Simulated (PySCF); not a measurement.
# C5H6BF: the cost of one run

Computed with PySCF 2.14.0, with density-fitted response routines of our own, on a single molecule in the gas phase. Atoms count from 0, in the outputs and in this text.

## 1. Starting geometry

13 atoms, charge 0, multiplicity 1; geometry from: GFN2-xTB.

Bonds of the start (Å): C0–C1 1.33, C1–C2 1.50, C1–C3 1.41, C3–C4 1.21, C4–B5 1.51, B5–F6 1.32, C0–H7 1.08, C0–H8 1.08, C2–H9 1.09, C2–H10 1.09, C2–H11 1.09, B5–H12 1.18.

## 2. Excited states and response: wB97X-D/def2-SVPD

What the job is given:

```
{"job": {"kind": "uv", "xc": "wB97X-D", "basis": "def2-SVPD", "nstates": 8, "ntriplets": 3}, "charge": 0, "multiplicity": 1}
C      0.961672     1.813158     0.192228
C     -0.028186     0.925378     0.081893
C     -1.480907     1.317260     0.070176
C      0.255916    -0.453772    -0.029749
C      0.467952    -1.643486    -0.135267
B      0.736585    -3.118541    -0.266901
F      1.971773    -3.570725    -0.150876
H      1.994199     1.509969     0.203888
H      0.759560     2.868088     0.273071
H     -1.659394     2.083887    -0.681566
H     -1.765625     1.723151     1.040136
H     -2.110991     0.457954    -0.144385
H     -0.106943    -3.911834    -0.470375
```

Method: TDDFT wB97X-D/def2-SVPD, vertical, gas phase, core orbitals frozen in the response.

Command:

```sh
> OMP_NUM_THREADS=1 python probes_run.py task.json out
```

One launch serves the whole session: the jobs run in the order shown.

Q: Estimate the wall time and peak memory of this job on 1 thread of Arm Neoverse V1, shared host.

About 34 s, with a peak of 0.82 GiB.
